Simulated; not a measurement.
**YGaF: one candidate of a structure search**

Aim: relax a trial structure of YGaF and see where it ends.

Method: DFT PBE, scalar-relativistic, plane waves, PAW.

## Step 1: The starting structure

Symmetry: P-6m2, No. 187, hexagonal system. The conventional cell has a = 4.136 Å, b = 4.136 Å, c = 3.650 Å, α = 90.00°, β = 90.00°, γ = 120.00°. Around Y (site symmetry -6m2) lie 6 F at 3.01 Å and 6 Ga at 3.01 Å. Ga (site symmetry -6m2) has 3 F at 2.39 Å as nearest neighbours. F (site symmetry -6m2) is surrounded by 3 Ga at 2.39 Å and 6 Y at 3.01 Å.

Coordinates:

```cif
data_structure
_symmetry_space_group_name_H-M 'P 1'
_symmetry_Int_Tables_number 1
_cell_length_a 4.1356
_cell_length_b 4.1356
_cell_length_c 3.6500
_cell_angle_alpha 90.000
_cell_angle_beta 90.000
_cell_angle_gamma 120.000
_cell_volume 54.06
loop_
_atom_site_label
_atom_site_type_symbol
_atom_site_fract_x
_atom_site_fract_y
_atom_site_fract_z
_atom_site_occupancy
Y1 Y 0.33333 0.66667 0.00000 1
Ga1 Ga 0.00000 0.00000 0.50000 1
F1 F 0.66667 0.33333 0.50000 1
```

The cell is invented: species swapped into a database cell of TbCuGe (P-6m2, No. 187), with Y on the Tb sites, F on the Cu sites and Ga on the Ge sites. Its size is a rough estimate.

## Step 2: The guess as it stands, on a coarse mesh

The input, input.yaml:

```yaml
crystal:
  lattice:
    - [4.13558249, 0.0, 0.0]
    - [-2.06779125, 3.5815195, 0.0]
    - [0.0, 0.0, 3.64995319]
  atoms:
    - { symbol: "Y", position: [0.33333333, 0.66666667, 0.0] }
    - { symbol: Ga, position: [0.0, 0.0, 0.5] }
    - { symbol: F, position: [0.66666667, 0.33333333, 0.5] }
basis:
  ecutwfc: 420
kpoints:
  mp_grid: { grid: [6, 6, 6] }
hamiltonian:
  xc: pbe
scf:
  occupations: { method: gaussian, width: 0.1 }
  lower_state_search: "off"
output:
  forces: true
  stress: true
  eigenvalues: true
```

Command:

```console
$ dft run input.yaml --threads 1 --pin off --max-ram 2048MiB --backend cpu --events-out ev --progress --plain --runs-dir out
```

Standard output, cut to the lines that bear on the results:

```text
Warning: RAYON_NUM_THREADS=1 ignored (pool sized by the plan → 1); use --threads N
[...]
Pseudopotentials: kind: paw
Pseudopotential: Y, paw, valence charge 11, recommended cutoff 420 eV (normal), Y.paw
Pseudopotential: Ga, paw, valence charge 13, recommended cutoff 420 eV (normal), Ga.paw
Pseudopotential: F, paw, valence charge 7, recommended cutoff 420 eV (normal), F.paw
Functional definition: PBE
[...]
Crystal: 3 atoms, lattice volume = 54.062 Å³
Basis set: ecut = 420 eV, 1033 PW (Γ), exchange–correlation on 60×60×50 points (8 copies of the dense FFT grid, shifted against one another)
Bands: 20, of which v1, the nominal top of the filled ones, is band 16 counted from 1 (15 counted from 0)
Symmetry: 12 space group operations
Space group: P-6m2 (ITA 187), of the structure as read, at distance tolerance 3.8e-5 Å
k-points: 28 of 216 (time reversal used)
[...]
SCF iter   1: F=—  HF=-8440.211708 eV  |F-HF|=—  |Δ(HF+E_count)|=         —  Δρ=5.32e-3  dr2=2.64e-2  ethr=1.77e-3  ⟨swp⟩=5.8  Hψ=2547  notcnv=0
[...]
SCF iter   9: F=-8440.204107 eV  HF=-8440.204107 eV  |F-HF|=9.52e-9  |Δ(HF+E_count)|=   5.01e-8  Δρ=6.63e-6  dr2=2.07e-8  ethr=3.23e-10  ⟨swp⟩=2.6  Hψ=1991  notcnv=0
[...]
SCF converged after 9 iterations
Free energy (F): -8440.204107 eV
[...]
E sigma→0 (E₀):  -8440.194665 eV
Entropy (-TS):   -0.018883 eV (-6.294 meV/atom)
Fermi energy:    10.900854 eV
[...]
--- Forces (eV/Å), atoms counted from 1 ---
  atom   1  Y      0.00000000    -0.00000000     0.00000000
  atom   2  Ga    -0.00000000     0.00000000     0.00000000
  atom   3  F     -0.00000000     0.00000000     0.00000000
[...]
--- Stress (GPa, compression-positive) ---
        7.686371      -0.000000       0.000000
       -0.000000       7.686371       0.000000
        0.000000       0.000000       5.026547
  P = ⅓ Tr σ = 6.7998 GPa (67.998 kbar)
--- Band table (eV; the first three rows and the last of 28) ---
  k-point 0: bands = ["-32.4734", "-13.9706", "-12.4890", "-12.4890", "-12.2910", "-4.2187", "-4.2187", "-4.1196", "-4.1196", "-4.0879", "3.5644", "4.1596", "4.1596", "4.6757", "10.1703", "11.1087", "11.1087", "13.8422", "13.8422", "14.6060"]
[...]
```

Wall time 3.6 s (1 thread of Intel Xeon Platinum 8259CL at 2.50GHz (Skylake/Cascade Lake), shared host); peak memory 0.41 GiB.

The probe gives pressure 6.8 GPa, largest force 0.00 eV/Å, gap on this mesh none (metal). A cheap, loose relaxation comes first.

## Step 3: Rough relaxation on the coarse mesh

input.yaml: that of step 2 with these lines changed.

```diff
@@ -22 +22,6 @@
   eigenvalues: true
+relax:
+  adjacent_minimum: "off"
+  f_tol: 0.04
+  max_steps: 70
+  cell: { stress_tol: 0.4 }
```

Command:

```console
$ dft run input.yaml --threads 1 --pin off --max-ram 2048MiB --backend cpu --events-out ev --progress --plain --runs-dir out
```

Standard output:

```text
Warning: RAYON_NUM_THREADS=1 ignored (pool sized by the plan → 1); use --threads N
Engine: dft, x86_64-unknown-linux-gnu
[... 5 set-up lines as earlier in the session ...]
  parameter kappa = 0.804
  parameter beta = 0.06672455060314922
  exchange = pbe_x(kappa = kappa, mu = beta*pi^2/3)
  correlation = pbe_c(beta = beta)
Crystal: 3 atoms, lattice volume = 54.062 Å³
Basis set: ecut = 420 eV, 1033 PW (Γ), exchange–correlation on 60×60×50 points (8 copies of the dense FFT grid, shifted against one another)
Bands: 20, of which v1, the nominal top of the filled ones, is band 16 counted from 1 (15 counted from 0)
[... 2 set-up lines as earlier in the session ...]
k-points: 28 of 216 (time reversal used)
Non-local potential: Y, projectors of the file, l = 0: 3, l = 1: 2, l = 2: 2, l = 3: 1
Non-local potential: Ga, projectors of the file, l = 0: 2, l = 1: 2, l = 2: 3, l = 3: 1
Non-local potential: F, projectors of the file, l = 0: 2, l = 1: 2, l = 2: 1
PAW form: soft (Blöchl's): semilocal exchange-correlation on the pseudo side does not see the compensation charge
PAW one-centre angular grid: Y, 590 points (default); XC on 64 Gauss nodes
PAW one-centre angular grid: Ga, 590 points (default); XC on 64 Gauss nodes
PAW one-centre angular grid: F, 110 points (default); XC on 64 Gauss nodes
Initial density: superposition of atomic densities (neutral atoms: chi_scale 0, normalization atom), corrected by the library's trained network
Initial wavefunctions: pseudopotential atomic-orbital guess
Functional: x = pbe(κ = 0.804, μ = 0.2195149727645171), c = pbe(β = 0.06672455060314922)
SCF iter   1: F=—  HF=-8440.211708 eV  |F-HF|=—  |Δ(HF+E_count)|=         —  Δρ=5.32e-3  dr2=2.64e-2  ethr=1.77e-3  ⟨swp⟩=5.8  Hψ=2547  notcnv=0
preconditioner: auto → Kerker (q_TF=auto, 2.487 Å⁻¹)  [metal: Δε(μ)=0.010 eV  Ē_g=15.500 eV  σ=0.100 eV  W_gap=0.05  n_scr=20 (ndim 8)  ℏωp=27.2 eV  f_vac=0.001  D(μ)=3.79/eV (n_scr^D=46)]
SCF iter   2: F=—  HF=-8440.206882 eV  |F-HF|=—  |Δ(HF+E_count)|=   4.83e-3  Δρ=3.48e-3  dr2=1.18e-2  ethr=8.51e-5  ⟨swp⟩=1.0  Hψ=785  notcnv=0
SCF iter   3: F=—  HF=-8440.204391 eV  |F-HF|=—  |Δ(HF+E_count)|=   2.49e-3  Δρ=1.08e-3  dr2=7.91e-4  ethr=3.80e-5  ⟨swp⟩=3.0  Hψ=992  notcnv=0
SCF iter   4: F=—  HF=-8440.204132 eV  |F-HF|=—  |Δ(HF+E_count)|=   2.59e-4  Δρ=5.57e-4  dr2=1.93e-4  ethr=2.55e-6  ⟨swp⟩=2.0  Hψ=846  notcnv=0
SCF iter   5: F=—  HF=-8440.204141 eV  |F-HF|=—  |Δ(HF+E_count)|=   8.81e-6  Δρ=2.95e-4  dr2=3.77e-5  ethr=6.21e-7  ⟨swp⟩=2.0  Hψ=938  notcnv=0
SCF iter   6: F=—  HF=-8440.204104 eV  |F-HF|=—  |Δ(HF+E_count)|=   3.68e-5  Δρ=9.86e-5  dr2=5.11e-6  ethr=1.22e-7  ⟨swp⟩=2.0  Hψ=841  notcnv=0
SCF iter   7: F=—  HF=-8440.204107 eV  |F-HF|=—  |Δ(HF+E_count)|=   2.86e-6  Δρ=4.15e-5  dr2=6.73e-7  ethr=1.65e-8  ⟨swp⟩=2.0  Hψ=851  notcnv=0
SCF iter   8: F=—  HF=-8440.204107 eV  |F-HF|=—  |Δ(HF+E_count)|=   2.19e-7  Δρ=2.79e-5  dr2=2.95e-7  ethr=2.17e-9  ⟨swp⟩=2.0  Hψ=961  notcnv=0
SCF iter   9: F=-8440.204107 eV  HF=-8440.204107 eV  |F-HF|=9.51e-9  |Δ(HF+E_count)|=   5.01e-8  Δρ=6.63e-6  dr2=2.07e-8  ethr=3.23e-10  ⟨swp⟩=2.6  Hψ=1991  notcnv=0
SCF 1 converged in 9 iterations: F = -8440.204107 eV  dr2 = 2.07e-8
relax step   1: F+E_penalty+E_count = -8440.20410696 eV  Δ(F+E_penalty+E_count) = +0.000e0 eV  max|allowed force component| = 7.093e-17 eV/Å  Δτ_max = 0.0000 Å  P = +6.800 GPa  Ω = 54.062 Å³  (9 SCF iters, dr2 threshold 1.00e-7 eV, accepted)
Crystal: 3 atoms, lattice volume = 61.219 Å³
Basis set: ecut = 420 eV, 1195 PW (Γ), exchange–correlation on 60×60×50 points (8 copies of the dense FFT grid, shifted against one another)
Initial density: handed on by an earlier stage of this run
Initial wavefunctions: those handed on with the density
iter 1 solved again at ethr=2.06e-3 eV; its pass at ethr=3.10e-3 eV (dr2=6.37e-1 eV) is discarded
SCF iter   1: F=—  HF=-8440.462178 eV  |F-HF|=—  |Δ(HF+E_count)|=         —  Δρ=2.64e-2  dr2=6.39e-1  ethr=2.06e-3  ⟨swp⟩=1.0  Hψ=3385  notcnv=0
preconditioner: auto → Kerker (q_TF=auto, 2.436 Å⁻¹)  [metal: Δε(μ)=0.025 eV  Ē_g=15.403 eV  σ=0.100 eV  W_gap=0.14  n_scr=20 (ndim 8)  ℏωp=25.6 eV  f_vac=0.010  D(μ)=4.17/eV (n_scr^D=46)]
SCF iter   2: F=—  HF=-8440.322566 eV  |F-HF|=—  |Δ(HF+E_count)|=   1.40e-1  Δρ=1.25e-2  dr2=9.20e-2  ethr=2.06e-3  ⟨swp⟩=2.0  Hψ=873  notcnv=0
SCF iter   3: F=—  HF=-8440.300561 eV  |F-HF|=—  |Δ(HF+E_count)|=   2.20e-2  Δρ=5.83e-3  dr2=5.09e-2  ethr=2.97e-4  ⟨swp⟩=1.4  Hψ=796  notcnv=0
SCF iter   4: F=—  HF=-8440.281200 eV  |F-HF|=—  |Δ(HF+E_count)|=   1.94e-2  Δρ=1.83e-3  dr2=2.20e-3  ethr=1.64e-4  ⟨swp⟩=2.0  Hψ=714  notcnv=0
SCF iter   5: F=—  HF=-8440.281394 eV  |F-HF|=—  |Δ(HF+E_count)|=   1.94e-4  Δρ=7.60e-4  dr2=3.79e-4  ethr=7.09e-6  ⟨swp⟩=2.0  Hψ=1147  notcnv=0  defer=1
SCF iter   6: F=—  HF=-8440.281397 eV  |F-HF|=—  |Δ(HF+E_count)|=   3.63e-6  Δρ=2.52e-4  dr2=4.34e-5  ethr=1.22e-6  ⟨swp⟩=2.0  Hψ=851  notcnv=0  defer=1
SCF iter   7: F=—  HF=-8440.281255 eV  |F-HF|=—  |Δ(HF+E_count)|=   1.42e-4  Δρ=1.52e-4  dr2=1.94e-5  ethr=1.40e-7  ⟨swp⟩=2.6  Hψ=876  notcnv=0  defer=1
SCF iter   8: F=—  HF=-8440.281257 eV  |F-HF|=—  |Δ(HF+E_count)|=   1.47e-6  Δρ=4.34e-5  dr2=1.17e-6  ethr=6.27e-8  ⟨swp⟩=2.0  Hψ=824  notcnv=0  defer=1
SCF iter   9: F=-8440.281257 eV  HF=-8440.281257 eV  |F-HF|=3.73e-8  |Δ(HF+E_count)|=   3.13e-7  Δρ=1.14e-5  dr2=1.02e-7  ethr=9.68e-10  ⟨swp⟩=6.6  Hψ=2613  notcnv=0
SCF 2 converged in 9 iterations: F = -8440.281257 eV  dr2 = 1.02e-7
relax step   2: F+E_penalty+E_count = -8440.28125681 eV  Δ(F+E_penalty+E_count) = -7.715e-2 eV  max|allowed force component| = 7.401e-17 eV/Å  Δτ_max = 0.0000 Å  P = -1.977 GPa  Ω = 61.219 Å³  energy of the carried Pulay correction = -9.791e-3 eV  (9 SCF iters, dr2 threshold 3.00e-7 eV, accepted)
Crystal: 3 atoms, lattice volume = 59.275 Å³
Basis set: ecut = 420 eV, 1171 PW (Γ), exchange–correlation on 60×60×50 points (8 copies of the dense FFT grid, shifted against one another)
iter 1 solved again at ethr=1.42e-4 eV; its pass at ethr=3.10e-3 eV (dr2=4.41e-2 eV) is discarded
SCF iter   1: F=—  HF=-8440.317144 eV  |F-HF|=—  |Δ(HF+E_count)|=         —  Δρ=7.34e-3  dr2=4.42e-2  ethr=1.42e-4  ⟨swp⟩=1.0  Hψ=3430  notcnv=0
preconditioner: auto → Kerker (q_TF=auto, 2.449 Å⁻¹)  [metal: Δε(μ)=0.026 eV  Ē_g=15.229 eV  σ=0.100 eV  W_gap=0.15  n_scr=20 (ndim 8)  ℏωp=26.0 eV  f_vac=0.000  D(μ)=4.66/eV (n_scr^D=58)]
SCF iter   2: F=—  HF=-8440.308640 eV  |F-HF|=—  |Δ(HF+E_count)|=   8.50e-3  Δρ=3.78e-3  dr2=6.41e-3  ethr=1.42e-4  ⟨swp⟩=2.0  Hψ=830  notcnv=0
SCF iter   3: F=—  HF=-8440.307311 eV  |F-HF|=—  |Δ(HF+E_count)|=   1.33e-3  Δρ=1.55e-3  dr2=3.18e-3  ethr=2.07e-5  ⟨swp⟩=2.0  Hψ=682  notcnv=0
SCF iter   4: F=—  HF=-8440.306196 eV  |F-HF|=—  |Δ(HF+E_count)|=   1.11e-3  Δρ=3.58e-4  dr2=1.59e-4  ethr=1.03e-5  ⟨swp⟩=2.0  Hψ=616  notcnv=0
SCF iter   5: F=—  HF=-8440.306106 eV  |F-HF|=—  |Δ(HF+E_count)|=   9.04e-5  Δρ=1.01e-4  dr2=8.26e-6  ethr=5.14e-7  ⟨swp⟩=2.6  Hψ=1009  notcnv=0
SCF iter   6: F=—  HF=-8440.306109 eV  |F-HF|=—  |Δ(HF+E_count)|=   3.43e-6  Δρ=8.11e-5  dr2=3.58e-6  ethr=2.66e-8  ⟨swp⟩=2.1  Hψ=904  notcnv=0
SCF iter   7: F=—  HF=-8440.306107 eV  |F-HF|=—  |Δ(HF+E_count)|=   1.79e-6  Δρ=2.71e-5  dr2=4.28e-7  ethr=1.16e-8  ⟨swp⟩=2.0  Hψ=852  notcnv=0
SCF iter   8: F=-8440.306108 eV  HF=-8440.306108 eV  |F-HF|=1.76e-8  |Δ(HF+E_count)|=   5.38e-7  Δρ=7.02e-6  dr2=3.40e-8  ethr=9.68e-10  ⟨swp⟩=5.1  Hψ=2468  notcnv=0
SCF 3 converged in 8 iterations: F = -8440.306108 eV  dr2 = 3.40e-8
relax step   3: F+E_penalty+E_count = -8440.30610794 eV  Δ(F+E_penalty+E_count) = -2.485e-2 eV  max|allowed force component| = 1.110e-16 eV/Å  Δτ_max = 0.0000 Å  P = -0.066 GPa  Ω = 59.275 Å³  energy of the carried Pulay correction = -7.232e-3 eV  (8 SCF iters, dr2 threshold 3.00e-7 eV, accepted)
[... 13 lines left out ...]
relax step   4: F+E_penalty+E_count = -8440.34174106 eV  Δ(F+E_penalty+E_count) = -3.563e-2 eV  max|allowed force component| = 8.018e-17 eV/Å  Δτ_max = 0.0000 Å  P = +0.943 GPa  Ω = 57.888 Å³  energy of the carried Pulay correction = -5.325e-3 eV  (8 SCF iters, dr2 threshold 3.00e-7 eV, accepted)
[... 10 lines left out ...]
relax step   5: F+E_penalty+E_count = -8440.39787046 eV  Δ(F+E_penalty+E_count) = -5.613e-2 eV  max|allowed force component| = 8.327e-17 eV/Å  Δτ_max = 0.0000 Å  P = +1.088 GPa  Ω = 56.821 Å³  energy of the carried Pulay correction = -3.802e-3 eV  (6 SCF iters, dr2 threshold 3.00e-7 eV, accepted)
[... 11 lines left out ...]
relax step   6: F+E_penalty+E_count = -8440.39199485 eV  Δ(F+E_penalty+E_count) = +5.876e-3 eV  max|allowed force component| = 9.869e-17 eV/Å  Δτ_max = 0.0000 Å  P = +0.533 GPa  Ω = 56.730 Å³  energy of the carried Pulay correction = -3.633e-3 eV  (6 SCF iters, dr2 threshold 3.00e-7 eV, rejected (line search))
[... 11 lines left out ...]
relax step   7: F+E_penalty+E_count = -8440.40400597 eV  Δ(F+E_penalty+E_count) = -6.136e-3 eV  max|allowed force component| = 1.049e-16 eV/Å  Δτ_max = 0.0000 Å  P = -0.099 GPa  Ω = 57.610 Å³  energy of the carried Pulay correction = -4.871e-3 eV  (7 SCF iters, accepted)
[... 11 lines left out ...]
relax step   8: F+E_penalty+E_count = -8440.42569053 eV  Δ(F+E_penalty+E_count) = -2.168e-2 eV  max|allowed force component| = 1.295e-16 eV/Å  Δτ_max = 0.0000 Å  P = +0.493 GPa  Ω = 57.610 Å³  stress off target by 8.21e-1 GPa  SCF on the basis re-selected at this cell (its energy is not comparable with the rows above)  (6 SCF iters)
[... 13 lines left out ...]
relax step   9: F+E_penalty+E_count = -8440.42689129 eV  Δ(F+E_penalty+E_count) = -1.201e-3 eV  max|allowed force component| = 5.551e-17 eV/Å  Δτ_max = 0.0000 Å  P = +0.097 GPa  Ω = 57.917 Å³  energy of the carried Pulay correction = -4.741e-4 eV  (6 SCF iters, dr2 threshold 3.00e-7 eV, accepted)
iter 1 solved again at ethr=5.08e-8 eV; its pass at ethr=3.10e-3 eV (dr2=1.58e-5 eV) is discarded
SCF iter   1: F=—  HF=-8440.427387 eV  |F-HF|=—  |Δ(HF+E_count)|=         —  Δρ=1.45e-4  dr2=4.64e-7  ethr=5.08e-8  ⟨swp⟩=3.1  Hψ=4090  notcnv=0
preconditioner: auto → none  [insulator: Δε(μ)=0.103 eV  Ē_g=15.269 eV  σ=0.100 eV  W_gap=0.53  n_scr=8 (ndim 8)  ℏωp=26.3 eV  f_vac=0.000  D(μ)=2.03/eV (n_scr^D=20)  ε∞_Penn≈4.0]
SCF iter   2: F=—  HF=-8440.427444 eV  |F-HF|=—  |Δ(HF+E_count)|=   5.76e-5  Δρ=7.10e-5  dr2=9.80e-8  ethr=1.50e-9  ⟨swp⟩=2.0  Hψ=849  notcnv=0
SCF iter   3: F=—  HF=-8440.427471 eV  |F-HF|=—  |Δ(HF+E_count)|=   2.65e-5  Δρ=1.13e-5  dr2=5.57e-9  ethr=3.16e-10  ⟨swp⟩=2.9  Hψ=980  notcnv=0
iter 4 did not close the SCF: its close was put off for the readings that it lacked (scf_convergence_deferred on its scf_iter line)
SCF iter   4: F=-8440.427471 eV  HF=-8440.427471 eV  |F-HF|=4.61e-9  |Δ(HF+E_count)|=   6.37e-7  Δρ=1.60e-6  dr2=6.23e-10  ethr=1.80e-11  ⟨swp⟩=2.0  Hψ=942  notcnv=0
iter 5 did not close the SCF: its close was put off for the readings that it lacked (scf_convergence_deferred on its scf_iter line)
SCF iter   5: F=-8440.427471 eV  HF=-8440.427471 eV  |F-HF|=2.87e-10  |Δ(HF+E_count)|=   5.12e-9  Δρ=4.04e-7  dr2=2.45e-11  ethr=2.01e-12  ⟨swp⟩=2.0  Hψ=859  notcnv=0
SCF iter   6: F=-8440.427471 eV  HF=-8440.427471 eV  |F-HF|=1.82e-12  |Δ(HF+E_count)|=  2.95e-10  Δρ=5.01e-8  dr2=5.91e-13  ethr=1.00e-12  ⟨swp⟩=2.0  Hψ=1339  notcnv=0
SCF 10 converged in 6 iterations: F = -8440.427471 eV  dr2 = 5.91e-13
relax step  10: F+E_penalty+E_count = -8440.42747142 eV  Δ(F+E_penalty+E_count) = -5.801e-4 eV  max|allowed force component| = 7.401e-17 eV/Å  Δτ_max = 0.0000 Å  P = +0.103 GPa  Ω = 57.917 Å³  stress off target by 1.24e-1 GPa  SCF on the basis re-selected at this cell (its energy is not comparable with the rows above)  (6 SCF iters)
basis re-selected at this cell: Δ(F+E_penalty+E_count) = -5.801e-4 eV, ΔP = +0.006 GPa vs the last step (what re-selecting the basis moved, of the pressure what is left beyond the Pulay correction that the steps carried, after the strain that the cell walked since its last selection, with what the two solves' SCF thresholds leave and, on support functions, any second-order correction that the steps lacked; it is no measure of the basis error at this ecutwfc). This SCF's stress stands 1.24e-1 GPa from its target on what of the cell is left free (relax.cell.stress_tol is 4.00e-1 GPa) and its largest allowed force component is 7.40e-17 eV/Å (relax.f_tol is 4.00e-2 eV/Å): within both
SCF converged after 6 iterations
Free energy (F): -8440.427471 eV
Harris-Foulkes:  -8440.427471 eV  (|F-HF|=1.82e-12)
Internal energy: -8440.417305 eV  (E = F + TS)
E sigma→0 (E₀):  -8440.422388 eV
Entropy (-TS):   -0.010166 eV (-3.389 meV/atom)
Fermi energy:    9.743666 eV
--- Per-component energies (eV) ---
  E_band       = -170.745899
  E_kinetic    = 625.550475
  E_local      = -3016.337357  (includes V_loc(G=0)·N_el)
  E_nonlocal   = 544.198072
  E_hartree    = 1278.638144
  E_xc         = -322.900678
  E_vxc        = -359.938251  (∫ρ·V_xc dr)
  E_paw        = -5009.179348  (= ΣΔE_a)
  E_vpaw       = -521.497051  (= ΣTr[D̂ρ^β])
  E_aug_tail   = 0.001927  (compensation charges beyond the density's cutoff)
  E_ewald      = -2540.388541
  E_smearing   = -0.010166  (= −TS)
  E_closure    = 0.000000  (closes the sum)
  Σ components = -8440.427471   (vs F -8440.427471, Δ=0.00e0)
--- Forces (eV/Å), atoms counted from 1 ---
  atom   1  Y      0.00000000     0.00000000     0.00000000
  atom   2  Ga    -0.00000000    -0.00000000     0.00000000
  atom   3  F     -0.00000000     0.00000000     0.00000000
  max |Σ_I F_I| component: 8.33e-17 eV/Å
--- Stress (GPa, compression-positive) ---
        0.124262       0.000000       0.000000
        0.000000       0.124262       0.000000
        0.000000       0.000000       0.059063
  P = ⅓ Tr σ = 0.1025 GPa (1.025 kbar)
--- Band table (eV; the first three rows and the last of 28) ---
  k-point 0: bands = ["-33.6730", "-14.1709", "-13.6921", "-13.6921", "-13.3280", "-5.1473", "-5.1473", "-5.1280", "-5.1004", "-5.1004", "2.4179", "3.8161", "3.8161", "4.6671", "9.0714", "9.6321", "9.6321", "13.1572", "13.1572", "14.4498"]
  k-point 1: bands = ["-33.6612", "-14.1913", "-13.6763", "-13.6763", "-13.4295", "-5.1500", "-5.1500", "-5.1082", "-5.1082", "-5.1024", "2.7235", "3.8753", "3.8753", "4.5280", "9.5238", "9.6072", "9.6072", "12.1611", "12.1611", "12.9156"]
  k-point 2: bands = ["-33.6375", "-14.2659", "-13.6445", "-13.6445", "-13.5885", "-5.1548", "-5.1548", "-5.1245", "-5.1245", "-5.0516", "3.2824", "3.9899", "3.9899", "4.5755", "8.7920", "9.5162", "9.5162", "11.2981", "11.2981", "13.3017"]
  k-point 27: bands = ["-33.6233", "-14.1030", "-13.8592", "-13.6620", "-13.6616", "-5.1395", "-5.1320", "-5.1268", "-5.1251", "-5.0390", "2.6173", "3.7956", "3.8689", "6.8144", "7.5901", "8.5521", "11.7988", "12.0633", "12.3818", "13.0708"]
--- Relaxed structure (8 steps of the walk, 7 accepted, 2 SCFs on fresh bases) ---
  F+E_penalty+E_count = -8440.42747142 eV   max|allowed force component| = 7.401e-17 eV/Å   (the final SCF, on the basis selected at the relaxed cell)
  cell:  # Å, volume = 57.9168 Å³
    - [4.460687085163752, 3.1136833628420007e-9, 0.0]
    - [-2.230343545278405, 3.863068332528127, 0.0]
    - [0.0, 0.0, 3.361012679292177]
  atoms:
    - { symbol: Y, position: [0.33333333333333337, 0.6666666666666667, 0.0] }
    - { symbol: Ga, position: [7.631595861066657e-35, 2.5094580890913577e-34, 0.5] }
    - { symbol: F, position: [0.6666666666666666, 0.33333333333333337, 0.5] }
```

Run time: 40 s. Hardware: 1 thread of Intel Xeon Platinum 8259CL at 2.50GHz (Skylake/Cascade Lake), shared host; peak memory 0.43 GiB.

The steps of the relaxation:

| step | energy from step 1 (eV/cell) | largest force component (eV/Å) | pressure (GPa) | volume (Å³) |
| --- | --- | --- | --- | --- |
| 1 | 0.0000 | 0.0000 | 6.80 | 54.06 |
| 2 | -0.0772 | 0.0000 | -1.98 | 61.22 |
| 3 | -0.1020 | 0.0000 | -0.07 | 59.27 |
| 4 | -0.1376 | 0.0000 | 0.94 | 57.89 |
| 5 | -0.1938 | 0.0000 | 1.09 | 56.82 |
| 6 | -0.1879 | 0.0000 | 0.53 | 56.73 |
| 7 | -0.1999 | 0.0000 | -0.10 | 57.61 |
| 8 | -0.2216 | 0.0000 | 0.49 | 57.61 |
| 9 | -0.2228 | 0.0000 | 0.10 | 57.92 |
| 10 | -0.2234 | 0.0000 | 0.10 | 57.92 |

Step 1 is the start. Steps 8, 10 each repeat the geometry before them on a plane-wave basis chosen anew, so the energy can jump there without any move. Step 6 was tried and not accepted.

|  | before | after | change |
| --- | --- | --- | --- |
| a (Å) | 4.136 | 4.461 | +7.9 % |
| b (Å) | 4.136 | 4.461 | +7.9 % |
| c (Å) | 3.650 | 3.361 | -7.9 % |
| volume (Å³/atom) | 18.02 | 19.31 | +7.1 % |
| shortest distance (Å) | 2.388 | 2.575 | +7.9 % |
| space group (0.01 Å) | P-6m2 | P-6m2 | same |

The run keeps the 12 symmetry operations of the start, so it could not have lowered the symmetry.

(Part 1 of 2 ends here.)
